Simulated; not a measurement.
# ClGeH2S: rigid scan of one bond length from a Python script

How does the energy of ClGeH2S change as one bond is stretched? Aim: a rigid scan of one bond length, for ClGeH2S, run from a script.

Computed with the Python package of the program. Level of theory: B3LYP+D4/def2-SVP.

**1. The structure**

Bond lengths: S1–Ge2 2.210 Å, Ge2–Cl3 2.190 Å, Ge2–H4 1.608 Å, Ge2–H5 1.550 Å. Angles: S1–Ge2–Cl3 111.5°, S1–Ge2–H4 106.5°, S1–Ge2–H5 109.5°, Cl3–Ge2–H4 110.3°, Cl3–Ge2–H5 109.1°, H4–Ge2–H5 110.0°.

No structure file is read: the coordinates are typed or built in the script.

**2. The code**

Contents of run_scan.py:

```python
"""Potential curve of ClGeH2S along one bond."""

import dft as az
import numpy as np

geometry_ang = [
    ("S", [0.9454, 0.2587, 1.8802]),
    ("Ge", [0.0147, -0.1246, -0.0869]),
    ("Cl", [-1.3704, 1.4777, -0.6448]),
    ("H", [1.2181, -0.2176, -1.15]),
    ("H", [-0.7579, -1.4679, -0.0399]),
]
system = az.Crystal.molecule()
for symbol, xyz in geometry_ang:
    system = system.atom(symbol, xyz)

symbols = [site.symbol for site in system.cartesian_sites]
start = np.array([site.position_ang for site in system.cartesian_sites])
axis = (start[3] - start[1]) / np.linalg.norm(start[3] - start[1])
moving = [3]
lengths, energies = [1.415, 1.48, 1.544, 1.608, 1.673, 1.737, 1.801, 1.898], []
for length in lengths:
    xyz = start.copy()
    xyz[moving] += (length - np.linalg.norm(start[3] - start[1])) * axis
    point = az.Crystal.molecule()
    for symbol, place in zip(symbols, xyz):
        point = point.atom(symbol, place.tolist())
    calculation = point.calculation()
    calculation = calculation.basis(gaussian="def2-SVP")
    calculation = calculation.functional("B3LYP", dispersion="d4")
    calculation = calculation.spin("collinear", total=1)
    summary = calculation.run(threads=1).report
    energies.append(summary["free_energy_ev"])
    print(f"r = {length:6.3f} A  E = {energies[-1]:.5f} eV  <S^2> = {abs(summary['mean_field']['state']['spin_squared']):.3f}")

# quartic fit about the minimum
fit = np.polynomial.Polynomial.fit(lengths, np.array(energies) - min(energies), 4).convert()
roots = [r.real for r in fit.deriv().roots() if abs(r.imag) < 1e-9 and fit.deriv(2)(r.real) > 0]
r_e = min(roots, key=lambda r: abs(r - lengths[int(np.argmin(energies))]))
print(f"minimum of the fit at {r_e:.4f} A, force constant {fit.deriv(2)(r_e):.2f} eV/A^2")
```

**3. What the engine is handed**

The package turns the script's settings into the engine's input (first run):

```yaml
crystal:
  periodic: [false, false, false]
  atoms:
    - { symbol: S, position_ang: [0.9454, 0.2587, 1.8802] }
    - { symbol: Ge, position_ang: [0.0147, -0.1246, -0.0869] }
    - { symbol: Cl, position_ang: [-1.3704, 1.4777, -0.6448] }
    - { symbol: H, position_ang: [1.0733881463589463, -0.2064165178755044, -1.0221595715424596] }
    - { symbol: H, position_ang: [-0.7579, -1.4679, -0.0399] }
basis:
  gaussian:
    orbitals: def2-SVP
hamiltonian:
  xc: b3lyp
  dispersion: d4
magnetization:
  spin_polarized: true
  initial_magnetization: 1.0
```

**4. Running it**

Started as:

```
$ python run_scan.py
```

Log:

```text
r =  1.415 A  E = -79896.98501 eV  <S^2> = 0.753
r =  1.480 A  E = -79897.11034 eV  <S^2> = 0.753
r =  1.544 A  E = -79897.14393 eV  <S^2> = 0.753
r =  1.608 A  E = -79897.11038 eV  <S^2> = 0.753
r =  1.673 A  E = -79897.02536 eV  <S^2> = 0.753
r =  1.737 A  E = -79896.90585 eV  <S^2> = 0.753
r =  1.801 A  E = -79896.76336 eV  <S^2> = 0.754
r =  1.898 A  E = -79896.52153 eV  <S^2> = 0.754
minimum of the fit at 1.5411 A, force constant 16.67 eV/A^2
```

Wall time 2.1 min (1 thread of Arm Neoverse N1, shared host); peak memory 0.31 GiB.

**5. Inputs of later runs**

The engine's inputs for some of the other runs:

Run 3, against run 1:

```diff
@@ -7 +7 @@
-    - { symbol: H, position_ang: [1.0733881463589463, -0.2064165178755044, -1.0221595715424596] }
+    - { symbol: H, position_ang: [1.1699045922107514, -0.21387540890443732, -1.1074235183473906] }
```

Run 5, against run 1:

```diff
@@ -7 +7 @@
-    - { symbol: H, position_ang: [1.0733881463589463, -0.2064165178755044, -1.0221595715424596] }
+    - { symbol: H, position_ang: [1.2664210380625565, -0.22133429993337023, -1.1926874651523216] }
```

Run 8, against run 1:

```diff
@@ -7 +7 @@
-    - { symbol: H, position_ang: [1.0733881463589463, -0.2064165178755044, -1.0221595715424596] }
+    - { symbol: H, position_ang: [1.4347636761761697, -0.23434399358848576, -1.3414036514399916] }
```

**6. The runs side by side**

From the records of these 8 runs:

```csv
run,distance (Å),energy from run 3 (eV),<S²>,SCF cycles,CPU time (s)
1,1.42,0.1589,0.75,40,15
2,1.48,0.0336,0.75,40,15
3,1.54,0.0000,0.75,44,16
4,1.61,0.0336,0.75,39,15
5,1.67,0.1186,0.75,40,15
6,1.74,0.2381,0.75,42,16
7,1.80,0.3806,0.75,42,16
8,1.90,0.6224,0.75,43,16
```

**7. What came out**

| quantity | value |
| --- | --- |
| bond length at the fit's minimum | 1.5411 Å |
| runs compared | 8 |
| range of energy | 0.622 eV |
| lowest point, distance (Å) | 1.54 |

**Reading.** The lowest point, at 1.54, lies inside the range. The ends stand 0.159 and 0.622 eV above it. The rest of the molecule is held rigid at a force-field or estimated start geometry, and the basis set is modest; single-reference methods fail as a bond breaks. The species is open-shell (spin multiplicity 2). b3lyp holds the VWN-RPA fit, as in Gaussian; the form of ORCA and Turbomole is b3lyp5.
